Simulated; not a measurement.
# LuHfO2: a trial structure relaxed, part 2 of 2

Aim: relax a trial structure of LuHfO2 and see where it ends.

DFT PBE, scalar-relativistic, plane waves, PAW.

**5. Full relaxation**

The end of the coarse run is made exact in the group found at a tolerance of 0.06 Å and reduced to its primitive cell.

input.yaml reads:

```yaml
crystal:
  lattice:
    - [3.8205604791, 0.0, 0.0]
    - [-1.9102802395, 3.3087024316, 0.0]
    - [0.0, 0.0, 6.5680099979]
  atoms:
    - { symbol: Lu, position: [0.0, 0.0, 0.5] }
    - { symbol: Hf, position: [0.0, 0.0, 0.0] }
    - { symbol: O, position: [0.3333333333, 0.6666666667, 0.5] }
    - { symbol: O, position: [0.6666666667, 0.3333333333, 0.5] }
basis:
  ecutwfc: 420
kpoints:
  mp_grid: { grid: [12, 12, 8] }
hamiltonian:
  xc: pbe
scf:
  occupations: { method: gaussian, width: 0.1 }
output:
  forces: true
  stress: true
  eigenvalues: true
  write_density: true
  write_potential: true
  elf: true
  volumetric_format: npy
relax:
  adjacent_minimum: "off"
  f_tol: 0.01
  max_steps: 80
  cell: { stress_tol: 0.05 }
```

On the command line:

```console
> dft run input.yaml --threads 1 --pin off --max-ram 2560MiB --backend cpu --events-out ev --progress --plain --runs-dir out
```

What it wrote, shortened:

```text
Warning: RAYON_NUM_THREADS=1 ignored (pool sized by the plan → 1); use --threads N
[...]
Pseudopotentials: kind: paw
Pseudopotential: Lu, paw, valence charge 25, recommended cutoff 420 eV (normal), Lu.paw
Pseudopotential: Hf, paw, valence charge 26, recommended cutoff 420 eV (normal), Hf.paw
Pseudopotential: O, paw, valence charge 6, recommended cutoff 420 eV (normal), O.paw
Functional definition: PBE
[...]
Crystal: 4 atoms, lattice volume = 83.027 Å³
Basis set: ecut = 420 eV, 1629 PW (Γ), exchange–correlation on 54×54×90 points (8 copies of the dense FFT grid, shifted against one another)
Bands: 38, of which v1, the nominal top of the filled ones, is band 32 counted from 1 (31 counted from 0)
Symmetry: 24 space group operations
Space group: P6/mmm (ITA 191), of the structure as read, at distance tolerance 4.4e-5 Å
k-points: 95 of 1152
[...]
  atom   4  O     -0.00000000    -0.00000000     0.00000000
[...]
--- Stress (GPa, compression-positive) ---
        0.000233      -0.000000       0.000000
       -0.000000       0.000233       0.000000
        0.000000       0.000000       0.020391
  P = ⅓ Tr σ = 0.0070 GPa (0.070 kbar)
--- Band table (eV; the first three rows and the last of 95) ---
[...]
--- Relaxed structure (2 steps of the walk, 2 accepted, 1 SCFs on fresh bases) ---
  F+E_penalty+E_count = -31585.19069398 eV   max|allowed force component| = 5.551e-17 eV/Å   (the final SCF, on the basis selected at the relaxed cell)
  cell:  # Å, volume = 83.1128 Å³
    - [3.821147905856747, -2.887202783005132e-11, 0.0]
    - [-1.9105739529033698, 3.3092111581040875, 0.0]
    - [0.0, 0.0, 6.572788033705761]
  atoms:
    - { symbol: Lu, position: [-1.4070017130574324e-37, 1.8190004089529282e-36, 0.5] }
    - { symbol: Hf, position: [2.0950372913038163e-35, 1.8796337559375703e-35, 0.0] }
    - { symbol: O, position: [0.3333333333333333, 0.6666666666666669, 0.5] }
    - { symbol: O, position: [0.6666666666666667, 0.33333333333333337, 0.5] }
```

Wall time 47 s (1 thread of Intel Xeon at 2.60GHz (Ice Lake), shared host); peak memory 0.61 GiB.

The steps of the relaxation:

| step | E - E(step 1) (eV/cell) | largest force component (eV/Å) | pressure (GPa) | volume (Å³) |
| --- | --- | --- | --- | --- |
| 1 | 0.0000 | 0.0000 | 0.06 | 83.03 |
| 2 | 0.0002 | 0.0000 | 0.00 | 83.11 |
| 3 | 0.0000 | 0.0000 | 0.01 | 83.11 |

Step 1 is the start. Step 3 repeats the geometry before it on a plane-wave basis chosen anew for that cell, so its energy need not be comparable with the rows above.

|  | before | after | change |
| --- | --- | --- | --- |
| a (Å) | 3.821 | 3.821 | 0.0 % |
| b (Å) | 3.821 | 3.821 | 0.0 % |
| c (Å) | 6.568 | 6.573 | +0.1 % |
| volume (Å³/atom) | 20.76 | 20.78 | +0.1 % |
| shortest distance (Å) | 2.206 | 2.206 | 0.0 % |
| space group (0.01 Å) | P6/mmm | P6/mmm | same |

Forces and stress were held to the start's 24 operations: a distortion of lower symmetry was not tested.

Density in a lattice plane of the grid's cell (edges 3.82 and 3.82 Å, at 0.500 of the third edge), which holds Lu and O.

Ten even steps from '0' (0.27 e/Å³) to '9' (44.47 e/Å³):
```
753100000000000000001367
421000000000000000001345
100000000000000000001122
000000000000000000000000
000000001110000000000000
000000011110000000000000
000000111110000000000000
000000111000000000000000
000000000000000000000000
000000000000000000000000
000000000000000000000000
000000000000000011100000
000000000000001111100000
000000000000001111000000
000000000000001110000000
000000000000000000000000
122110000000000000000000
454310000000000000000012
776310000000000000000135
985210000000000000001258
```
Columns run along the first of these edges and rows up along the second, over one cell in 24 and 20 even steps from the bottom left corner. Atoms in the plane (fractional): Lu at (1.00, 0.00), O at (0.33, 0.67), O at (0.67, 0.33).

ELF in the same plane.

Ten even steps from '0' (0.08) to '9' (0.87):
```
999974000112211001489999
999741024666653102589999
996311478898885212589999
752125899889986212478998
210258987778985200245554
001589864468984100011110
004788743578862000000000
014788756788620013444320
015798888986201368888641
015799999751015799999751
014688886310268988889751
002344431002688765788741
000000000026887534788740
001111000148986446898510
245554200258987778985201
789987421268998899852125
999998521258889887411369
999998520135666642014799
999998410011221100047999
999996200000000000269999
```
Columns run along the first of these edges and rows up along the second, over one cell in 24 and 20 even steps from the bottom left corner. Atoms in the plane (fractional): Lu at (1.00, 0.00), O at (0.33, 0.67), O at (0.67, 0.33).

Both are smooth fields of the valence electrons: close to the nuclei they are not physical.

The highest ELF values outside the cores: 0.83 in the shell around O, 0.6 Å from O; 0.69 between the atoms, 2.2 Å from Hf; 0.65 on the Hf–Lu line, 1.6 Å from Hf.

**6. Summary of results**

This closing draws on all 2 parts. Changes of volume or cell count from the first structure of part 1.

```
                                                              quantity                                                                       value
                                symmetry at the end (tolerance 0.05 Å)                                                space group P6/mmm (No. 191)
                                                     conventional cell  a = 3.821 Å, b = 3.821 Å, c = 6.573 Å, α = 90.00°, β = 90.00°, γ = 120.00°
                                                                volume                                                               20.78 Å³/atom
energy over the elements (uncorrected; H, N, O, F and Cl as molecules)                                                               -0.36 eV/atom
                                                       gap on the mesh                                                                none (metal)
```

What this shows: The space group P6/mmm (No. 191) is kept, and the volume per atom grows by 28.4 % from the first guess. A negative formation energy is needed for stability but isn't enough; other structures and compounds were not set against it here. No finished test with a distortion of lower symmetry is shown, so the end may be a saddle point. Spin-orbit coupling is left out for Hf, Lu. Spin polarisation is off in the runs that give these values; a magnetic solution could lie lower.
